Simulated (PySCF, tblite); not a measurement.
**C₇H₂FNSe: geometry, infrared bands and NMR shifts**

Wanted: the infrared bands and NMR shifts of C₇H₂FNSe (`C#CC#Cc1ncc(F)[se]1`), by calculation.

Computed with tblite 0.8.0 and PySCF 2.14.0, with density-fitted response routines of our own, on a single molecule in the gas phase. Atoms are numbered from 0 throughout.

## Step 1: Starting geometry

12 atoms, charge 0, multiplicity 1; geometry from: force field or distance geometry start.

Bonds of the start (Å): C0–C1 1.22, C1–C2 1.40, C2–C3 1.23, C3–C4 1.45, C4–N5 1.27, N5–C6 1.28, C6–C7 1.36, C7–F8 1.34, C7–Se9 1.97, Se9–C4 1.99, C0–H10 1.06, C6–H11 1.14.

## Step 2: Geometry optimisation with GFN2-xTB

Job settings and geometry (Å):

```
{"job": {"kind": "relax", "xc": "GFN2-xTB", "basis": "xTB"}, "charge": 0, "multiplicity": 1}
C      4.779500     0.106300    -0.342200
C      3.560300     0.066300    -0.313500
C      2.161900     0.024800    -0.256200
C      0.931600     0.006800    -0.219000
C     -0.517900    -0.039700    -0.169900
N     -1.266900     0.045700     0.846200
C     -2.541800     0.022300     0.930000
C     -3.305000    -0.113100    -0.187600
F     -4.636500    -0.168400    -0.289500
Se    -1.919800    -0.222300    -1.577100
H      5.833100     0.167700    -0.376200
H     -3.077100     0.103000     1.928900
```

On the command line:

```sh
$ OMP_NUM_THREADS=1 python probes_run.py task.json out
```

The driver reads the jobs from task.json and runs them one after another.

Output:

```text
step      E/eV     max force
  0    -724.87241    4.868
  1    -725.25702    1.681
  2    -725.37997    2.830
  3    -725.59415    1.452
  4    -725.72586    1.972
  5    -725.81925    2.460
  6    -725.89878    1.073
  7    -725.95003    0.770
  8    -725.99683    0.869
  9    -726.02282    0.465
 10    -726.03079    0.226
 11    -726.03507    0.175
 12    -726.03714    0.159
 13    -726.03915    0.123
 14    -726.04091    0.117
 15    -726.04238    0.113
 16    -726.04339    0.124
 17    -726.04424    0.120
 18    -726.04513    0.093
 19    -726.04602    0.087
 20    -726.04681    0.083
 21    -726.04753    0.070
 22    -726.04828    0.079
 23    -726.04916    0.094
 24    -726.05015    0.088
 25    -726.05094    0.063
 26    -726.05135    0.051
 27    -726.05154    0.047
 28    -726.05171    0.042
 29    -726.05197    0.053
 30    -726.05236    0.064
 31    -726.05283    0.068
 32    -726.05329    0.063
 33    -726.05379    0.081
 34    -726.05454    0.109
 35    -726.05582    0.109
 36    -726.05760    0.132
 37    -726.05919    0.148
 38    -726.06040    0.109
 39    -726.06112    0.101
 40    -726.06148    0.059
 41    -726.06163    0.028
 42    -726.06168    0.011
 43    -726.06169    0.011
 44    -726.06170    0.009
```

The steps of the relaxation: (not every step is listed)

```csv
step,energy from step 0 (eV),largest force (eV/Å)
0,0.0000,4.8680
1,-0.3846,1.6809
2,-0.5076,2.8296
3,-0.7217,1.4518
4,-0.8535,1.9718
5,-0.9468,2.4601
6,-1.0264,1.0727
7,-1.0776,0.7703
8,-1.1244,0.8693
11,-1.1627,0.1750
14,-1.1685,0.1173
17,-1.1718,0.1200
20,-1.1744,0.0833
23,-1.1768,0.0941
26,-1.1789,0.0513
29,-1.1796,0.0527
32,-1.1809,0.0629
35,-1.1834,0.1086
38,-1.1880,0.1094
39,-1.1887,0.1013
40,-1.1891,0.0588
41,-1.1892,0.0283
42,-1.1893,0.0115
43,-1.1893,0.0114
44,-1.1893,0.0090
```

Distances of close pairs at the start and the end, largest changes first:

```csv
bond,before (Å),after (Å),change (Å)
C7–Se9,1.965,1.867,-0.098
C3–C4,1.451,1.386,-0.065
N5–C6,1.278,1.342,+0.064
C6–H11,1.136,1.076,-0.061
C1–C2,1.400,1.352,-0.049
C4–Se9,1.995,1.950,-0.044
C4–N5,1.265,1.284,+0.019
C2–C3,1.231,1.216,-0.015
```

The next job starts from the end point, and lists it.

## Step 3: Vibrational analysis with GFN2-xTB

Job settings and geometry (Å):

```
{"job": {"kind": "ir", "xc": "GFN2-xTB", "basis": "xTB"}, "charge": 0, "multiplicity": 1}
C      4.582435     0.093963    -0.472377
C      3.383037     0.070244    -0.344256
C      2.038452     0.042738    -0.210107
C      0.831686     0.018956    -0.065193
C     -0.549133    -0.011853     0.047835
N     -1.217457     0.079353     1.140576
C     -2.551592     0.024080     1.005778
C     -3.014997    -0.120736    -0.267476
F     -4.296396    -0.194990    -0.615425
Se    -1.656434    -0.209207    -1.545410
H      5.625213     0.112677    -0.580443
H     -3.173614     0.094089     1.880471
```

Output:

```text
mode    cm-1     km/mol
  1      53.3      0.07
  2      55.0      0.03
  3     145.1      1.18
  4     166.5      0.18
  5     246.5      2.60
  6     267.6      6.47
  7     316.3      5.06
  8     341.3      3.68
  9     377.3      1.10
 10     381.4      1.35
 11     386.5      3.61
 12     459.3      0.12
 13     492.5      8.69
 14     551.3      8.43
 15     575.3     13.77
 16     635.4     17.68
 17     641.2     19.36
 18     662.9     18.36
 19     804.1     14.89
 20     859.2     97.00
 21    1091.1     29.80
 22    1128.5    142.47
 23    1225.3    149.97
 24    1323.1      4.25
 25    1482.6    245.23
 26    1549.8     93.60
 27    2198.2      0.28
 28    2272.1     33.57
 29    3130.2      2.54
 30    3402.2     27.95
```

Which atoms move in the most intense modes:

```csv
cm⁻¹,km/mol,atoms
859,97.0,"C4 35 %, N5 24 %, C0 12 %"
1091,29.8,H11 53 %
1128,142.5,"C7 55 %, F8 18 %, C6 17 %"
1225,150.0,"H11 23 %, N5 17 %, C3 14 %, C2 14 %"
1483,245.2,"C7 52 %, C6 35 %"
1550,93.6,"C4 57 %, N5 28 %"
2272,33.6,"C2 44 %, C3 33 %, C1 16 %"
3402,27.9,"H10 87 %, C0 12 %"
```

## Step 4: NMR shieldings: PBE0/pcSseg-1

The job, as its differences from that of step 3:

```diff
@@ -1,2 +1,2 @@
-{"job": {"kind": "ir", "xc": "GFN2-xTB", "basis": "xTB"}, "charge": 0, "multiplicity": 1}
+{"job": {"kind": "nmr", "xc": "PBE0", "basis": "pcSseg-1"}, "charge": 0, "multiplicity": 1}
 C      4.582435     0.093963    -0.472377
```

With the program's defaults for keys left out, this is: GIAO PBE0/pcSseg-1 NMR shielding, non-relativistic, gas phase.

Output:

```text
coarse grid: 58960 points
cycle   1  E = -2822.7845599890  dE =  1.083e+00  |g| = 8.877e-01  |ddm| = 4.548e+00
cycle   2  E = -2822.6601027134  dE =  1.245e-01  |g| = 1.051e+00  |ddm| = 1.580e+00
cycle   3  E = -2822.8413490892  dE = -1.812e-01  |g| = 3.307e-01  |ddm| = 1.298e+00
cycle   4  E = -2822.8663146629  dE = -2.497e-02  |g| = 1.062e-01  |ddm| = 4.168e-01
cycle   5  E = -2822.8685575496  dE = -2.243e-03  |g| = 3.133e-02  |ddm| = 1.246e-01
cycle   6  E = -2822.8687133472  dE = -1.558e-04  |g| = 9.601e-03  |ddm| = 3.095e-02
cycle   7  E = -2822.8687304112  dE = -1.706e-05  |g| = 4.513e-03  |ddm| = 1.385e-02
cycle   8  E = -2822.8687351322  dE = -4.721e-06  |g| = 1.432e-03  |ddm| = 5.798e-03
final grid: 124872 points
cycle   9  E = -2822.8687498079  dE =  2.410e-06  |g| = 3.325e-03  |ddm| = 4.635e-03
cycle  10  E = -2822.8687335139  dE =  1.629e-05  |g| = 8.372e-03  |ddm| = 1.062e-02
cycle  11  E = -2822.8687527536  dE = -1.924e-05  |g| = 4.074e-04  |ddm| = 7.545e-03
cycle  12  E = -2822.8687527916  dE = -3.807e-08  |g| = 8.589e-05  |ddm| = 5.156e-04
cycle  13  E = -2822.8687527933  dE = -1.614e-09  |g| = 2.249e-05  |ddm| = 1.104e-04
cycle  14  E = -2822.8687527934  dE = -1.291e-10  |g| = 7.100e-06  |ddm| = 2.883e-05
converged SCF energy = -2822.8687527934

GIAO shielding tensors (ppm)
atom      isotropic    diamagn.    paramagn.     s11        s22        s33       span
  0 C       98.783     262.261    -163.477     29.990     35.245    231.115    201.125
  1 C      113.943     248.144    -134.201     23.143     25.048    293.638    270.496
  2 C       95.070     246.911    -151.841     35.021     52.758    197.431    162.410
  3 C      114.972     243.288    -128.316     16.843     17.378    310.695    293.851
  4 C       34.742     261.484    -226.743    -29.309     50.116     83.419    112.728
  5 N     -121.530     327.852    -449.382   -462.148   -105.746    203.304    665.452
  6 C       58.656     251.615    -192.959      1.084     64.998    109.886    108.802
  7 C       -2.316     261.770    -264.086    -64.344     22.884     34.513     98.857
  8 F      298.904     467.482    -168.577    196.617    281.656    418.440    221.823
  9 Se     982.204    2997.769   -2015.565    212.149   1176.271   1558.193   1346.045
 10 H       29.314      33.852      -4.538     24.762     24.879     38.302     13.540
 11 H       24.288      27.835      -3.547     21.148     23.382     28.335      7.188
```

Run time: 48 s. Hardware: 1 thread of Arm Neoverse V2, shared host; peak memory 0.97 GiB.

The references, computed at this level on geometries of the same kind, shield at (ppm): 1H TMS 31.72, 13C TMS 186.9, 19F CFCl3 170.9, 15N NH3 267.7, 77Se Me2Se 1758. Their shielding less the atom's gives the shift. The references are single molecules in the gas phase, so shifts against H2O, NH3, PH3, H3PO4 or CFCl3 are not on the usual liquid scales and can be off by tens of ppm.

```csv
atoms,environment,σ (ppm),δ (ppm)
C7,aromatic carbon bearing fluorine,-2.3,189.2
C4,substituted aromatic carbon next to a ring nitrogen,34.7,152.2
C6,aromatic CH next to a ring nitrogen,58.7,128.3
C2,alkyne carbon,95.1,91.9
C0,terminal alkyne carbon,98.8,88.1
C1,alkyne carbon,113.9,73.0
C3,alkyne carbon,115.0,72.0
H11,hydrogen on an aromatic CH next to a ring nitrogen,24.29,7.43
H10,hydrogen on a terminal alkyne carbon,29.31,2.40
N5,pyridine-type nitrogen of an azole,-121.5,389.3
F8,aryl fluorine,298.9,-128.0
Se9,"selenium bonded to 2 C, in a 5-membered ring",982,776
```

Charges from the same density, by scheme (e):

```csv
atoms,Mulliken,IAO,Hirshfeld,ESP fit
C0,-0.35,-0.18,-0.06,-0.33
C1,0.24,-0.03,-0.03,-0.01
C2,0.08,-0.02,-0.02,0.12
C3,0.24,-0.02,-0.03,-0.16
C4,-0.21,-0.02,0.03,0.19
N5,-0.35,-0.23,-0.15,-0.35
C6,0.12,-0.11,-0.04,0.03
C7,0.12,0.10,0.04,-0.01
F8,-0.24,-0.23,-0.06,-0.07
Se9,0.17,0.32,0.15,0.13
```

Mayer bond orders: C0–C1 2.23, C1–C2 0.98, C2–C3 1.85, C3–C4 1.01, C4–N5 1.65, N5–C6 1.29, C6–C7 1.47, C7–F8 0.96, C7–Se9 1.19, Se9–C4 1.07.

Ring of atoms C4, N5, C6, C7, Se9: NICS(0) -12.0, NICS(1) -9.7, NICS(1)zz -18.8 ppm (means of both faces).

Orbitals, density, ELF and potential are computed afterwards from the orbital file.

Frontier orbitals at PBE0/pcSseg-1, with the share of their density that lies nearest to each atom:

```csv
orbital,energy (eV),lies on
HOMO,-6.86,4 C atoms about 14 % each; C4 11 %; C3 9 %
LUMO,-2.37,"N5 15 %; C2, C4, C7 about 14 % each; Se9 13 %"
```

ELF in a plane through or near 12 of the atoms.

Values, 10 rows by 14 columns:
```
0.00 0.00 0.00 0.00 0.00 0.00 0.00 0.00 0.01 0.00 0.00 0.00 0.00 0.00
0.00 0.00 0.00 0.00 0.00 0.00 0.00 0.17 0.61 0.12 0.00 0.00 0.00 0.00
0.00 0.00 0.00 0.00 0.00 0.00 0.00 0.57 0.63 0.33 0.04 0.01 0.00 0.00
0.00 0.00 0.05 0.42 0.26 0.21 0.16 0.41 0.57 0.62 0.83 0.28 0.00 0.00
0.00 0.01 0.96 0.63 0.62 0.58 0.68 0.56 0.39 0.46 0.76 0.47 0.00 0.00
0.00 0.06 1.00 0.40 0.22 0.26 0.54 0.17 0.45 0.79 0.06 0.07 0.00 0.00
0.00 0.00 0.39 0.61 0.55 0.51 0.63 0.28 0.22 0.37 0.88 0.00 0.00 0.00
0.00 0.00 0.01 0.16 0.06 0.05 0.06 0.60 0.80 0.77 0.99 0.00 0.00 0.00
0.00 0.00 0.00 0.00 0.00 0.00 0.00 0.02 0.06 0.01 0.05 0.00 0.00 0.00
0.00 0.00 0.00 0.00 0.00 0.00 0.00 0.00 0.00 0.00 0.00 0.00 0.00 0.00
```
The map spans 16.5 Å across and 8.6 Å up, centred on the molecule. Atoms in the plane (x, y in Å): C0 (-4.6, 0.0), C1 (-3.4, 0.0), C2 (-2.0, 0.0), C3 (-0.8, 0.0), C4 (0.6, 0.0), N5 (1.3, -1.0), C6 (2.6, -0.8), C7 (3.0, 0.6), F8 (4.2, 1.0), Se9 (1.5, 1.7), H10 (-5.7, 0.0), H11 (3.3, -1.6).

On the surface of density 0.002 e/bohr³ the electrostatic potential runs from -1.37 V near N5 to 1.69 V near H10.

## Step 5: What came out

| quantity | value |
| --- | --- |
| strongest single infrared mode (GFN2-xTB) | 1483 cm⁻¹, 245 km/mol |
| zero-point energy (GFN2-xTB) | 38.9 kcal/mol |
| 13C shifts against TMS (PBE0/pcSseg-1) | 189.2, 152.2, 128.3, 91.9, 88.1, 73.0, 72.0 ppm |
| 1H shifts against TMS (PBE0/pcSseg-1) | 7.43, 2.40 ppm |
| 15N shifts against NH3 (PBE0/pcSseg-1) | 389.3 ppm |
| 19F shifts against CFCl3 (PBE0/pcSseg-1) | -128.0 ppm |
| 77Se shifts against Me2Se (PBE0/pcSseg-1) | 776 ppm |
| surface potential, least and greatest | -1.37 V and 1.69 V |

**Reading.** The optimisation took 44 steps and gained 1.189 eV; among the close pairs (by a distance rule), C7–Se9 changed most, from 1.965 to 1.867 Å. No mode is imaginary among the 30: a minimum at this level. The strongest single mode, at 1483 cm⁻¹, moves mainly C7 and C6. Unscaled tight-binding wavenumbers are off by several per cent, some by more. Its intensities can rank the bands wrongly. The most deshielded hydrogen is H11 (hydrogen on an aromatic CH next to a ring nitrogen), at 7.43 ppm: aromatic region. At PBE0/pcSseg-1: Shielding is most anisotropic at Se9 (span 1346 ppm, paramagnetic term -2016 ppm). NICS(1)zz of -19 ppm above the planar ring from C4 marks a diatropic (aromatic) ring current. At PBE0/pcSseg-1, counted by nearest atom on the grid, the HOMO lies on 4 C atoms about 14 % each; C4 11 %, the LUMO on N5 15 %; C2, C4, C7 about 14 % each. Spin-orbit coupling is left out, which matters for shieldings and couplings at and beside the heavy atoms.
